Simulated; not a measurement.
Consider vertical energies of changing the electron count of C2H5BOS, SMILES B1COCS1 (the Python package of the program (0.2.0)).

`c2h5bos.py`:
```python
# -*- coding: utf-8 -*-
'''Vertical ionisation energy and electron affinity of C2H5BOS.'''

import dft as az


def total_energy(molecule, charge=0, unpaired=0):
    calc = (
        molecule.calculation()
        .basis(gaussian='def2-SVPD')
        .functional('r2scan')
    )
    if charge:
        calc = calc.charge(charge)
    if unpaired:
        calc = calc.spin('collinear', total=unpaired)
    report = calc.run(threads=1).report
    if report['published_state_doubts']:
        print('  doubts:', report['published_state_doubts'])
    return report['free_energy_ev']


def main():
    system = (
        az.Crystal.molecule()
        .atom('B', (-1.2962, -0.0788, -0.2018))
        .atom('C', (-0.2226, -1.0885, 0.1119))
        .atom('O', (1.0024, -0.5542, -0.2634))
        .atom('C', (1.0305, 0.8626, -0.1955))
        .atom('S', (-0.5563, 1.4295, -1.0271))
        .atom('H', (-2.1323, 0.1984, 0.6391))
        .atom('H', (-0.1993, -1.3258, 1.2008))
        .atom('H', (-0.3674, -1.9947, -0.4752))
        .atom('H', (0.9895, 1.2149, 0.9083))
        .atom('H', (1.8347, 1.2855, -0.6941))
    )

    # delta-SCF style differences, no relaxation
    parent = total_energy(system, 0, 0)
    cation = total_energy(system, 1, 1)
    print(f'E(N)   = {parent:.5f} eV')
    print(f'E(N-1) = {cation:.5f} eV  (1 unpaired)')
    print(f'vertical ionisation energy {cation - parent:.3f} eV')
    anion = total_energy(system, -1, 1)
    print(f'E(N+1) = {anion:.5f} eV  (1 unpaired)')
    print(f'vertical electron affinity {parent - anion:.3f} eV' + ('' if anion < parent else ' (unbound in this basis)'))
    print(f'fundamental gap IP - EA = {cation + anion - 2 * parent:.3f} eV')


if __name__ == '__main__':
    main()
```

What does it cost to change the electron count at this fixed geometry?

At this unrelaxed geometry removing an electron costs 9.21 eV and adding one releases 0.40 eV.

The run itself:

Running `python c2h5bos.py` prints:
```text
E(N)   = -15703.02891 eV
E(N-1) = -15693.81505 eV  (1 unpaired)
vertical ionisation energy 9.214 eV
E(N+1) = -15703.42973 eV  (1 unpaired)
vertical electron affinity 0.401 eV
fundamental gap IP - EA = 8.813 eV
```

Reading the output:
- Total energies depend on the basis set; only differences at equal settings carry meaning.
- The geometry is a force-field or estimated start, not a minimum of this method, and the basis set is short of its limit. All parts are taken at fixed geometry, without zero-point energy. At an unrelaxed start these energies can be a whole eV from those at the minimum, and a small affinity can change sign.
- The whole script took 56 s on 1 thread of Arm Neoverse V2 (shared host), peak memory 0.36 GiB.
